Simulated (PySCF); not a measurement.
# C₂₆H₂₇N₂Se+: electronic excitations, NMR shifts, part 2 of 2

PySCF 2.14.0. Atoms count from 0. Earlier steps stand in the parts before.

### Step 5. NMR shifts: GIAO OLYP/pcseg-1

Job settings and geometry (Å):

```
{"job": {"kind": "nmr", "basis": "pcseg-1", "pop": false, "xc": "OLYP"}, "charge": 1, "multiplicity": 1}
C     -3.159139     4.890022    -1.863163
N     -3.816459     3.759371    -1.266644
C     -3.185765     2.649957    -0.830044
C     -1.816551     2.486154    -0.889958
C     -1.108465     1.374632    -0.441334
C      0.266272     1.260589    -0.531781
C      0.961374     0.142041    -0.092774
C      2.337049     0.006013    -0.164942
C      3.013926    -1.124787     0.270400
C      4.396422    -1.218960     0.203680
C      5.298948    -2.213170     0.565304
Se     7.132714    -1.859638     0.275653
C      7.442690    -3.574677     0.983495
C      8.667605    -4.197535     1.152562
C      8.697567    -5.471921     1.684668
C      7.513421    -6.103864     2.041162
C      6.290198    -5.482771     1.876092
C      6.236693    -4.198326     1.340729
N      5.098669    -3.438762     1.110301
C      3.776602    -3.912463     1.435769
C     -4.208416     1.662483    -0.297908
C     -3.964770     1.284306     1.178086
C     -4.266527     0.416675    -1.198102
C     -5.486847     2.441514    -0.473230
C     -6.786501     2.104275    -0.168607
C     -7.791923     3.019527    -0.453897
C     -7.492490     4.244350    -1.029935
C     -6.187432     4.593480    -1.343076
C     -5.191489     3.674209    -1.061119
H     -2.570855     4.574858    -2.726858
H     -3.904351     5.606323    -2.195876
H     -2.500695     5.380742    -1.142876
H     -1.230631     3.289557    -1.315002
H     -1.645779     0.553720     0.010642
H      0.830253     2.075011    -0.967517
H      0.390719    -0.675082     0.333249
H      2.911757     0.824337    -0.577212
H      2.408666    -1.925454     0.664330
H      4.888043    -0.343988    -0.212479
H      9.575781    -3.687720     0.869147
H      9.641147    -5.974627     1.821452
H      7.543959    -7.099128     2.455051
H      5.397284    -6.013400     2.164434
H      3.837195    -4.891252     1.900162
H      3.297410    -3.228670     2.137806
H      3.172801    -3.996164     0.530562
H     -3.060942     1.751641     1.558744
H     -4.796783     1.617231     1.793343
H     -3.873608     0.207668     1.290628
H     -5.052610    -0.246264    -0.846667
H     -4.492361     0.700265    -2.223846
H     -3.322617    -0.119804    -1.192884
H     -7.021210     1.153621     0.284384
H     -8.817350     2.775640    -0.224920
H     -8.288160     4.942049    -1.240049
H     -5.979075     5.553806    -1.787727
```

Method: GIAO OLYP/pcseg-1 NMR shielding, non-relativistic, gas phase.

Standard output:

```text
start: PBE on a coarse grid of 199389 points
cycle   1  E = -3515.3039384394  dE =  3.760e+00  |g| = 9.909e-01  |ddm| = 9.190e+00
cycle   2  E = -3514.0420535643  dE =  1.262e+00  |g| = 2.267e+00  |ddm| = 4.019e+00
cycle   3  E = -3515.4117911329  dE = -1.370e+00  |g| = 7.165e-01  |ddm| = 3.619e+00
cycle   4  E = -3515.5698037237  dE = -1.580e-01  |g| = 2.184e-01  |ddm| = 1.313e+00
cycle   5  E = -3515.5610661363  dE =  8.738e-03  |g| = 2.535e-01  |ddm| = 7.366e-01
cycle   6  E = -3515.5801750553  dE = -1.911e-02  |g| = 1.182e-01  |ddm| = 6.714e-01
cycle   7  E = -3515.5861278706  dE = -5.953e-03  |g| = 2.117e-02  |ddm| = 2.535e-01
cycle   8  E = -3515.5862131899  dE = -8.532e-05  |g| = 1.186e-02  |ddm| = 4.045e-02
cycle   9  E = -3515.5862548159  dE = -4.163e-05  |g| = 4.246e-03  |ddm| = 2.010e-02
final grid: 420731 points
cycle  10  E = -3517.5983667649  dE = -6.730e-03  |g| = 5.589e-02  |ddm| = 9.137e-01
cycle  11  E = -3517.5968086850  dE =  1.558e-03  |g| = 8.583e-02  |ddm| = 2.322e-01
cycle  12  E = -3517.5983656395  dE = -1.557e-03  |g| = 4.340e-02  |ddm| = 2.077e-01
cycle  13  E = -3517.5989150328  dE = -5.494e-04  |g| = 2.158e-02  |ddm| = 1.053e-01
cycle  14  E = -3517.5990649980  dE = -1.500e-04  |g| = 7.536e-03  |ddm| = 4.644e-02
cycle  15  E = -3517.5990873491  dE = -2.235e-05  |g| = 2.607e-03  |ddm| = 1.764e-02
cycle  16  E = -3517.5990919920  dE = -4.643e-06  |g| = 7.156e-04  |ddm| = 4.492e-03
cycle  17  E = -3517.5990926870  dE = -6.950e-07  |g| = 2.794e-04  |ddm| = 1.229e-03
cycle  18  E = -3517.5990916101  dE =  1.077e-06  |g| = 1.011e-04  |ddm| = 5.054e-04
cycle  19  E = -3517.5990914524  dE =  1.577e-07  |g| = 4.487e-05  |ddm| = 1.995e-04
converged SCF energy = -3517.5990914524

GIAO shielding tensors (ppm)
atom      isotropic    diamagn.    paramagn.     s11        s22        s33       span
  0 C      160.835     241.872     -81.037    137.613    155.771    189.119     51.506
  1 N      109.106     341.481    -232.374     50.734    113.857    162.728    111.994
  2 C       24.416     268.201    -243.784    -46.719      5.183    114.785    161.505
  3 C       86.224     263.166    -176.941     21.228     80.794    156.651    135.423
  4 C       46.663     262.906    -216.244    -36.461     23.455    152.994    189.455
  5 C       61.985     256.768    -194.783    -10.799     54.777    141.977    152.776
  6 C       42.181     259.947    -217.766    -43.216     30.898    138.862    182.078
  7 C       61.885     256.039    -194.154     -7.030     53.370    139.314    146.345
  8 C       53.233     260.828    -207.596    -21.443     30.287    150.854    172.297
  9 C       80.422     251.717    -171.294      5.850     93.431    141.987    136.137
 10 C       28.457     243.396    -214.939    -23.284     11.522     97.134    120.418
 11 Se    1120.778    2992.163   -1871.385    601.049   1305.455   1455.829    854.779
 12 C       54.774     271.929    -217.155      1.913     31.040    131.369    129.456
 13 C       66.575     237.388    -170.813    -26.978     52.137    174.567    201.546
 14 C       66.054     249.526    -183.472    -28.456     47.671    178.947    207.403
 15 C       63.137     242.623    -179.485    -35.093     43.654    180.852    215.945
 16 C       80.359     243.671    -163.312      1.408     61.908    177.761    176.353
 17 C       51.950     216.838    -164.888    -18.439     56.092    118.197    136.636
 18 N      107.100     332.057    -224.956     52.011    111.182    158.109    106.098
 19 C      154.690     263.053    -108.363    133.609    147.413    183.048     49.439
 20 C      138.467     243.962    -105.495    129.688    133.961    151.750     22.062
 21 C      161.033     252.183     -91.150    141.473    145.646    195.980     54.507
 22 C      157.210     250.650     -93.440    141.722    147.174    182.735     41.014
 23 C       45.925     269.135    -223.210    -16.987      2.738    152.022    169.009
 24 C       70.173     240.085    -169.912    -19.268     48.919    180.868    200.136
 25 C       65.086     250.422    -185.335    -31.179     48.073    178.366    209.546
 26 C       63.014     246.987    -183.973    -33.867     44.182    178.726    212.593
 27 C       82.480     242.166    -159.686      4.678     61.685    181.077    176.399
 28 C       51.810     241.477    -189.667    -21.122     53.940    122.613    143.734
 29 H       28.527      30.394      -1.867     23.718     27.068     34.794     11.077
 30 H       27.818      27.351       0.467     21.145     28.855     33.454     12.309
 31 H       28.567      29.569      -1.002     24.002     26.520     35.179     11.176
 32 H       25.997      41.018     -15.021     21.149     25.047     31.794     10.645
 33 H       24.571      42.653     -18.082     20.180     21.393     32.140     11.960
 34 H       25.344      39.274     -13.930     22.539     22.725     30.768      8.229
 35 H       24.935      42.213     -17.278     20.708     22.815     31.281     10.573
 36 H       25.548      38.323     -12.775     22.713     22.889     31.044      8.331
 37 H       24.675      42.950     -18.274     20.618     21.114     32.294     11.676
 38 H       25.359      32.592      -7.234     18.742     23.732     33.601     14.859
 39 H       24.084      29.100      -5.016     18.835     23.649     29.769     10.934
 40 H       24.300      17.542       6.758     20.542     25.454     26.904      6.362
 41 H       24.104      21.739       2.365     20.202     24.841     27.269      7.067
 42 H       24.554      29.965      -5.411     19.069     24.498     30.095     11.026
 43 H       27.353      38.017     -10.664     20.179     29.354     32.526     12.347
 44 H       28.113      39.306     -11.194     23.404     26.714     34.220     10.816
 45 H       28.152      39.385     -11.233     23.605     26.486     34.366     10.761
 46 H       30.078      35.943      -5.865     25.599     29.559     35.076      9.477
 47 H       29.819      37.111      -7.292     23.976     30.048     35.434     11.458
 48 H       29.853      37.667      -7.814     26.515     27.823     35.220      8.706
 49 H       29.885      36.276      -6.391     25.073     28.846     35.736     10.662
 50 H       30.840      35.977      -5.137     26.994     28.982     36.543      9.549
 51 H       30.033      36.601      -6.569     25.089     29.637     35.372     10.283
 52 H       24.308      34.273      -9.966     20.018     22.918     29.986      9.968
 53 H       24.337      23.256       1.081     20.644     25.042     27.326      6.682
 54 H       24.188      19.676       4.513     20.368     25.146     27.051      6.683
 55 H       24.736      26.257      -1.520     19.810     24.882     29.518      9.708
```

Wall time 2.9 min (2 threads of Intel Xeon at 2.50GHz, shared host); peak memory 1.3 GiB.

### Step 6. NMR shifts: GIAO KT2/pcSseg-1

Settings changed since step 5:

```diff
@@ -1,2 +1,2 @@
-{"job": {"kind": "nmr", "basis": "pcseg-1", "pop": false, "xc": "OLYP"}, "charge": 1, "multiplicity": 1}
+{"job": {"kind": "nmr", "basis": "pcSseg-1", "pop": false, "xc": "KT2", "grid": 0, "scf": {"max_cycle": 57}}, "charge": 1, "multiplicity": 1}
 C     -3.159139     4.890022    -1.863163
```

Level: GIAO KT2/pcSseg-1 NMR shielding, non-relativistic, gas phase.

Standard output:

```text
final grid: 46858 points
cycle   1  E = -3546.6196522807  dE =  3.879e+00  |g| = 1.015e+00  |ddm| = 8.100e+00
cycle   2  E = -3545.5815613175  dE =  1.038e+00  |g| = 2.078e+00  |ddm| = 3.411e+00
cycle   3  E = -3546.6883401001  dE = -1.107e+00  |g| = 7.540e-01  |ddm| = 3.160e+00
cycle   4  E = -3546.8625149252  dE = -1.742e-01  |g| = 2.495e-01  |ddm| = 1.271e+00
cycle   5  E = -3546.8569791285  dE =  5.536e-03  |g| = 2.620e-01  |ddm| = 6.911e-01
cycle   6  E = -3546.8775570071  dE = -2.058e-02  |g| = 1.217e-01  |ddm| = 5.941e-01
cycle   7  E = -3546.8837632806  dE = -6.206e-03  |g| = 2.287e-02  |ddm| = 2.304e-01
cycle   8  E = -3546.8838524383  dE = -8.916e-05  |g| = 1.339e-02  |ddm| = 3.795e-02
cycle   9  E = -3546.8839051472  dE = -5.271e-05  |g| = 4.401e-03  |ddm| = 1.937e-02
cycle  10  E = -3546.8839031827  dE =  1.964e-06  |g| = 2.106e-03  |ddm| = 6.598e-03
cycle  11  E = -3546.8839084799  dE = -5.297e-06  |g| = 6.149e-04  |ddm| = 2.744e-03
cycle  12  E = -3546.8839081669  dE =  3.130e-07  |g| = 1.828e-04  |ddm| = 9.634e-04
cycle  13  E = -3546.8839087206  dE = -5.537e-07  |g| = 6.943e-05  |ddm| = 3.426e-04
converged SCF energy = -3546.8839087206

GIAO shielding tensors (ppm)
atom      isotropic    diamagn.    paramagn.     s11        s22        s33       span
  0 C      156.104     244.916     -88.812    131.282    152.601    184.428     53.146
  1 N      101.073     340.116    -239.044     39.588    109.096    154.534    114.946
  2 C       22.006     269.657    -247.652    -46.457      1.636    110.837    157.295
  3 C       85.641     267.645    -182.004     21.796     83.108    152.019    130.223
  4 C       47.763     265.005    -217.242    -32.947     27.215    149.020    181.967
  5 C       61.736     258.275    -196.539    -10.639     57.001    138.846    149.485
  6 C       42.887     261.843    -218.955    -40.920     33.583    136.000    176.920
  7 C       62.114     257.770    -195.656     -5.745     55.720    136.368    142.113
  8 C       53.727     262.530    -208.802    -18.813     32.687    147.308    166.122
  9 C       79.408     255.992    -176.584      4.697     96.512    137.015    132.318
 10 C       28.912     248.355    -219.442    -14.437      8.901     92.272    106.709
 11 Se    1198.129    3000.974   -1802.846    653.999   1383.038   1557.349    903.349
 12 C       57.831     275.011    -217.180      2.815     42.892    127.787    124.972
 13 C       65.708     235.272    -169.564    -27.440     54.434    170.130    197.570
 14 C       66.118     254.052    -187.934    -28.458     51.041    175.771    204.229
 15 C       63.757     244.797    -181.040    -34.567     47.517    178.321    212.888
 16 C       80.394     248.060    -167.666      2.640     65.011    173.532    170.891
 17 C       50.029     218.535    -168.505    -17.953     55.428    112.612    130.565
 18 N       98.481     333.001    -234.521     40.001    106.447    148.993    108.992
 19 C      149.696     264.688    -114.992    126.351    144.355    178.382     52.032
 20 C      137.992     250.329    -112.337    130.386    132.738    150.853     20.467
 21 C      155.720     254.691     -98.971    135.098    140.894    191.167     56.070
 22 C      151.732     253.841    -102.109    135.565    141.853    177.778     42.213
 23 C       45.976     270.677    -224.700    -17.051      5.487    149.493    166.545
 24 C       70.325     241.917    -171.592    -18.196     52.463    176.709    194.905
 25 C       65.169     254.011    -188.842    -31.153     51.098    175.563    206.715
 26 C       63.304     250.630    -187.326    -33.726     48.003    175.637    209.363
 27 C       82.651     245.144    -162.493      6.485     64.243    177.224    170.739
 28 C       50.310     241.569    -191.258    -20.752     52.468    119.215    139.968
 29 H       28.262      31.216      -2.954     23.380     26.758     34.647     11.268
 30 H       27.583      26.332       1.251     20.914     28.522     33.311     12.397
 31 H       28.299      30.220      -1.921     23.658     26.193     35.046     11.388
 32 H       25.780      41.046     -15.266     20.754     25.323     31.262     10.508
 33 H       24.398      44.160     -19.763     20.486     21.048     31.659     11.174
 34 H       25.114      39.207     -14.093     22.336     22.787     30.218      7.883
 35 H       24.768      43.069     -18.301     21.036     22.459     30.810      9.775
 36 H       25.340      38.324     -12.984     22.519     23.000     30.501      7.982
 37 H       24.519      44.248     -19.729     20.311     21.401     31.845     11.534
 38 H       25.112      33.139      -8.027     18.258     23.931     33.147     14.888
 39 H       23.869      27.434      -3.565     18.443     24.001     29.163     10.721
 40 H       24.146      15.597       8.549     20.278     25.666     26.493      6.214
 41 H       23.939      20.852       3.087     19.888     25.100     26.828      6.940
 42 H       24.364      31.943      -7.579     18.748     24.909     29.437     10.689
 43 H       27.100      37.652     -10.553     19.880     29.075     32.343     12.463
 44 H       27.861      40.329     -12.469     23.208     26.378     33.996     10.788
 45 H       27.890      40.341     -12.451     23.387     26.139     34.144     10.757
 46 H       29.839      37.498      -7.659     25.261     29.374     34.882      9.621
 47 H       29.530      36.914      -7.384     23.579     29.854     35.157     11.577
 48 H       29.614      38.555      -8.941     26.167     27.669     35.005      8.838
 49 H       29.588      36.413      -6.825     24.695     28.597     35.471     10.775
 50 H       30.576      36.273      -5.697     26.717     28.699     36.313      9.597
 51 H       29.791      38.347      -8.556     24.741     29.406     35.227     10.487
 52 H       24.077      34.440     -10.363     19.598     23.315     29.318      9.720
 53 H       24.164      22.040       2.124     20.323     25.296     26.874      6.551
 54 H       24.007      18.206       5.801     20.035     25.391     26.595      6.560
 55 H       24.528      25.451      -0.923     19.521     25.244     28.820      9.299
```

Run time: 1.7 min. Hardware: 2 threads of Intel Xeon at 2.50GHz, shared host; peak memory 1.2 GiB.

The run ended normally, but its values are not to be used for the molecule: grid level 0 is too coarse.

### Step 7. Outcome

What follows sums up all 2 parts.

```
                     quantity                                                                                    value
shieldings of C (KT2/6-311G*)  C2 28.7, C10 34.9, C6 50.5, C23 52.0, C4 55.2, C17 55.8, C28 56.3, C8 61.4 ppm and more
                         runs                                                       1 failed, 2 ended on unsound input
```

What this shows: At KT2/6-311G*: Shielding is most anisotropic at Se11 (span 880 ppm, paramagnetic term -1774 ppm). NICS(1)zz of -25 ppm above the planar ring from C12 marks a diatropic (aromatic) ring current.
